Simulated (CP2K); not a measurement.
# C2BeN2 (Be(CN)2): APF/ccGRB-D (core potential, admm type ADMMS, ngrids 4)

Aim: the vertical singlet–triplet gap of C2BeN2 (Be(CN)2) at APF/ccGRB-D (core potential, admm type ADMMS, ngrids 4), from 2 runs. 

The calculation is run with CP2K 2026.2.

2 further runs of the same task are left out: 2 that didn't finish.

**1. The molecule**

C2BeN2 has 5 atoms, charge 0, and is taken as a singlet. As SMILES, `N#[C][Be][C]#N`. The shape comes from GFN2-xTB, which is rough for such elements, and wasn't checked as a minimum.

Bond lengths: Be1–C2 1.678 Å, C2–N3 1.150 Å, Be1–C4 1.677 Å, C4–N5 1.150 Å. Angles: Be1–C2–N3 179.5°, C2–Be1–C4 178.8°, Be1–C4–N5 179.6°.

**2. The energy at APF/ccGRB-D (core potential, admm type ADMMS, ngrids 4)**

File gas.inp:

```
&GLOBAL
   PROJECT_NAME gas
   RUN_TYPE ENERGY
   PRINT_LEVEL MEDIUM
&END GLOBAL

&FORCE_EVAL
   METHOD Quickstep
   &DFT
      BASIS_SET_FILE_NAME BASIS_ccGRB_UZH
      BASIS_SET_FILE_NAME BASIS_ADMM_UZH
      POTENTIAL_FILE_NAME POTENTIAL_UZH
      CHARGE 0
      MULTIPLICITY 1
      &QS
         METHOD GAPW
         EPS_DEFAULT 1.0E-10
      &END QS
      &MGRID
         CUTOFF 320
         REL_CUTOFF 40
         NGRIDS 4
      &END MGRID
      &POISSON
         PERIODIC NONE
         POISSON_SOLVER MULTIPOLE
      &END POISSON
      &SCF
         SCF_GUESS ATOMIC
         EPS_SCF 5.0E-07
         MAX_SCF 100
         ADDED_MOS 10
         &DIAGONALIZATION
            ALGORITHM STANDARD
         &END DIAGONALIZATION
         &MIXING
            METHOD DIRECT_P_MIXING
            ALPHA 0.4
         &END MIXING
      &END SCF
      &XC
         &XC_FUNCTIONAL
            &HYB_GGA_XC_APF
            &END HYB_GGA_XC_APF
         &END XC_FUNCTIONAL
         &HF
            FRACTION 0.22945
            &SCREENING
               EPS_SCHWARZ 1.0E-09
               SCREEN_ON_INITIAL_P F
            &END SCREENING
            &INTERACTION_POTENTIAL
               POTENTIAL_TYPE COULOMB
            &END INTERACTION_POTENTIAL
            &MEMORY
               MAX_MEMORY 1050
            &END MEMORY
         &END HF
      &END XC
      &AUXILIARY_DENSITY_MATRIX_METHOD
         ADMM_TYPE ADMMS
         EXCH_CORRECTION_FUNC NONE
      &END AUXILIARY_DENSITY_MATRIX_METHOD
      &PRINT
         &MOMENTS
            PERIODIC F
            REFERENCE COM
            MAX_MOMENT 1
         &END MOMENTS
         &MO ON
            ENERGIES T
            OCCUPATION_NUMBERS T
            NDIGITS 6
            &EACH
               QS_SCF 0
            &END EACH
            ADD_LAST NUMERIC
         &END MO
         &HIRSHFELD OFF
         &END HIRSHFELD
      &END PRINT
   &END DFT
   &SUBSYS
      &CELL
         ABC [angstrom] 7 7 12.7
         PERIODIC NONE
      &END CELL
      &COORD
         Be     0.015020     0.015380    -0.000290
         C      0.011410     0.012400     1.677580
         N     -0.001630     0.009090     2.827150
         C     -0.003210    -0.007740    -1.677530
         N     -0.021590    -0.029130    -2.826920
      &END COORD
      &TOPOLOGY
         &CENTER_COORDINATES
         &END CENTER_COORDINATES
      &END TOPOLOGY
      &KIND Be
         BASIS_SET ORB ccGRB-D-q4
         BASIS_SET AUX_FIT admm-dzp-q4
         POTENTIAL GTH-PBE0-q4
      &END KIND
      &KIND C
         BASIS_SET ORB ccGRB-D-q4
         BASIS_SET AUX_FIT admm-dzp-q4
         POTENTIAL GTH-PBE0-q4
      &END KIND
      &KIND N
         BASIS_SET ORB ccGRB-D-q5
         BASIS_SET AUX_FIT admm-dzp-q5
         POTENTIAL GTH-PBE0-q5
      &END KIND
   &END SUBSYS
&END FORCE_EVAL
```

The run is started by

```
$ OMP_NUM_THREADS=1 cp2k.psmp -i gas.inp -o gas.out
```

Output:

```text
CP2K| version string:                                       CP2K version 2026.2
[...]
 GLOBAL| Method name                                                        CP2K
[...]
 GLOBAL| Run type                                                         ENERGY
[...]
 DFT| Spin restricted Kohn-Sham (RKS) calculation                            RKS
 DFT| Multiplicity                                                             1
[...]
 DFT| Charge                                                                   0
[...]
 FUNCTIONAL| HYB_GGA_XC_APF:
[...]
 QS| Method:                                                                GAPW
[...]
 QS| Density cutoff [a.u.]:                                                160.0
[...]
 QS| Relative density cutoff [a.u.]:                                        20.0
[...]
                             - Atoms:                                          5
[...]
                             - Spherical basis functions:                     66
[...]
 Number of electrons:                                                         22
[...]
     1 P_Mix/Diag. 0.40E+00    1.8     2.12986050       -43.2048055156 -4.32E+01
[...]
    18 DIIS/Diag.  0.29E-06    1.3     0.00000014       -45.8262248274 -4.69E-13
  *** SCF run converged in    18 steps ***
[...]
  Overlap energy of the core charge distribution:               0.00001741702094
  Self energy of the core charge distribution:                -90.07748518551735
  Core Hamiltonian energy:                                     22.57489354131358
  Hartree energy:                                              40.27325301420183
  Exchange-correlation energy:                                 -7.61729982561672
  Hartree-Fock Exchange energy:                                -2.37700113698794
[...]
                     Mulliken Population Analysis
 #  Atom  Element  Kind  Atomic population                           Net charge
       1     Be       1          3.329200                              0.670800
       2     C        2          4.280265                             -0.280265
       3     N        3          5.055147                             -0.055147
       4     C        2          4.280257                             -0.280257
       5     N        3          5.055131                             -0.055131
 # Total charge                             22.000000                 -0.000000
[...]
  Dipole moment [Debye]
    X=  0.8827940E-01 Y=  0.9021060E-01 Z= -0.2544709E-02  Total=      0.1262445
 ENERGY| Total FORCE_EVAL ( QS ) energy [hartree]            -45.826224827404317
[...]
```

It took 26 s on 1 thread of Intel Xeon Platinum 8488C (Sapphire Rapids), shared host; peak memory 0.55 GiB.

**3. The triplet**

File gas.inp:

```
&GLOBAL
  PROJECT gas
  RUN_TYPE ENERGY
  PRINT_LEVEL MEDIUM
&END GLOBAL

&FORCE_EVAL
  METHOD Quickstep
  &DFT
    BASIS_SET_FILE_NAME BASIS_ccGRB_UZH
    BASIS_SET_FILE_NAME BASIS_ADMM_UZH
    POTENTIAL_FILE_NAME POTENTIAL_UZH
    MULTIPLICITY 3
    LSD T
    &QS
      METHOD GAPW
      EPS_DEFAULT 1.0E-10
    &END QS
    &MGRID
      CUTOFF 320
      REL_CUTOFF 40
      NGRIDS 4
    &END MGRID
    &POISSON
      PERIODIC NONE
      POISSON_SOLVER MULTIPOLE
    &END POISSON
    &SCF
      SCF_GUESS ATOMIC
      EPS_SCF 5.0E-07
      MAX_SCF 40
      &OT
        MINIMIZER DIIS
        PRECONDITIONER FULL_SINGLE_INVERSE
      &END OT
      &OUTER_SCF
        EPS_SCF 5.0E-07
        MAX_SCF 5
      &END OUTER_SCF
    &END SCF
    &XC
      &XC_FUNCTIONAL
        &HYB_GGA_XC_APF
        &END HYB_GGA_XC_APF
      &END XC_FUNCTIONAL
      &HF
        FRACTION 0.22945
        &SCREENING
          EPS_SCHWARZ 1.0E-09
        &END SCREENING
        &MEMORY
          MAX_MEMORY 1050
        &END MEMORY
      &END HF
    &END XC
    &AUXILIARY_DENSITY_MATRIX_METHOD
      ADMM_TYPE ADMMS
      EXCH_CORRECTION_FUNC NONE
    &END AUXILIARY_DENSITY_MATRIX_METHOD
    &PRINT
      &MOMENTS
        PERIODIC F
        REFERENCE COM
        MAX_MOMENT 1
      &END MOMENTS
      &MO_CUBES
        NLUMO 1
        NHOMO -1
        WRITE_CUBE F
      &END MO_CUBES
      &HIRSHFELD OFF
      &END HIRSHFELD
    &END PRINT
  &END DFT
  &SUBSYS
    &CELL
      ABC 7 7 12.7
      PERIODIC NONE
    &END CELL
    &COORD
      Be     0.015020     0.015380    -0.000290
      C      0.011410     0.012400     1.677580
      N     -0.001630     0.009090     2.827150
      C     -0.003210    -0.007740    -1.677530
      N     -0.021590    -0.029130    -2.826920
    &END COORD
    &TOPOLOGY
      &CENTER_COORDINATES
      &END CENTER_COORDINATES
    &END TOPOLOGY
    &KIND Be
      BASIS_SET ORB ccGRB-D-q4
      BASIS_SET AUX_FIT admm-dzp-q4
      POTENTIAL GTH-PBE0-q4
    &END KIND
    &KIND C
      BASIS_SET ORB ccGRB-D-q4
      BASIS_SET AUX_FIT admm-dzp-q4
      POTENTIAL GTH-PBE0-q4
    &END KIND
    &KIND N
      BASIS_SET ORB ccGRB-D-q5
      BASIS_SET AUX_FIT admm-dzp-q5
      POTENTIAL GTH-PBE0-q5
    &END KIND
  &END SUBSYS
&END FORCE_EVAL
```

The run is started by

```
$ OMP_NUM_THREADS=1 cp2k.psmp -i gas.inp -o gas.out
```

Output:

```text
CP2K| version string:                                       CP2K version 2026.2
[...]
 GLOBAL| Method name                                                        CP2K
[...]
 GLOBAL| Run type                                                         ENERGY
[...]
 DFT| Spin unrestricted (spin-polarized) Kohn-Sham calculation               UKS
 DFT| Multiplicity                                                             3
[...]
 DFT| Charge                                                                   0
[...]
 FUNCTIONAL| HYB_GGA_XC_APF:
[...]
 QS| Method:                                                                GAPW
[...]
 QS| Density cutoff [a.u.]:                                                160.0
[...]
 QS| Relative density cutoff [a.u.]:                                        20.0
[...]
                             - Atoms:                                          5
[...]
                             - Spherical basis functions:                     66
[...]
 Number of electrons:                                                         12
[...]
     1 OT DIIS     0.80E-01    3.0     0.14919999       -43.3086331968 -4.33E+01
[...]
    33 OT DIIS     0.80E-01    2.3     0.00000049       -45.6252251970 -4.13E-09
  *** SCF run converged in    33 steps ***
[...]
  Overlap energy of the core charge distribution:               0.00001741702094
  Self energy of the core charge distribution:                -90.07748518551735
  Core Hamiltonian energy:                                     22.83031687096353
  Hartree energy:                                              40.24241012337055
  Exchange-correlation energy:                                 -7.62290943406776
  Hartree-Fock Exchange energy:                                -2.38257661593390
[...]
                     Mulliken Population Analysis
 #  Atom  Element  Kind  Atomic population (alpha,beta) Net charge  Spin moment
       1     Be       1         1.958443     1.575712     0.465845     0.382731
       2     C        2         2.446166     1.698959    -0.145125     0.747207
       3     N        3         2.904057     2.054521     0.041422     0.849536
       4     C        2         2.115631     2.154265    -0.269896    -0.038635
       5     N        3         2.575703     2.516543    -0.092246     0.059161
 # Total charge and spin       12.000000    10.000000     0.000000     2.000000
[...]
  Dipole moment [Debye]
    X=  0.8714906E-01 Y=  0.7458055E-01 Z=  0.3314066E+01  Total=      3.3160504
[...]
 HOMO - LUMO gap [eV] :    1.640878
 ENERGY| Total FORCE_EVAL ( QS ) energy [hartree]            -45.625225197049502
[...]
```

Wall time 6.2 min (1 thread of Intel Xeon Platinum 8488C (Sapphire Rapids), shared host); peak memory 0.68 GiB.

**4. Outcome**

At APF/ccGRB-D (core potential, admm type ADMMS, ngrids 4):

| quantity | value |
| --- | --- |
| singlet: total energy | -45.82622 Eh |
| singlet: dipole moment | 0.13 D |
| singlet: HOMO energy | -10.27 eV |
| singlet: LUMO energy | -2.74 eV |
| singlet: HOMO–LUMO gap | 7.53 eV |
| triplet: total energy | -45.62523 Eh |
| triplet: dipole moment | 3.32 D |
| triplet: HOMO energy (highest over α and β) | -5.36 eV |
| triplet: ⟨S²⟩ | 2.005 |
| vertical energy of the triplet above the singlet | 5.469 eV |

At this shape the triplet lies 5.47 eV (528 kJ/mol) above the singlet.
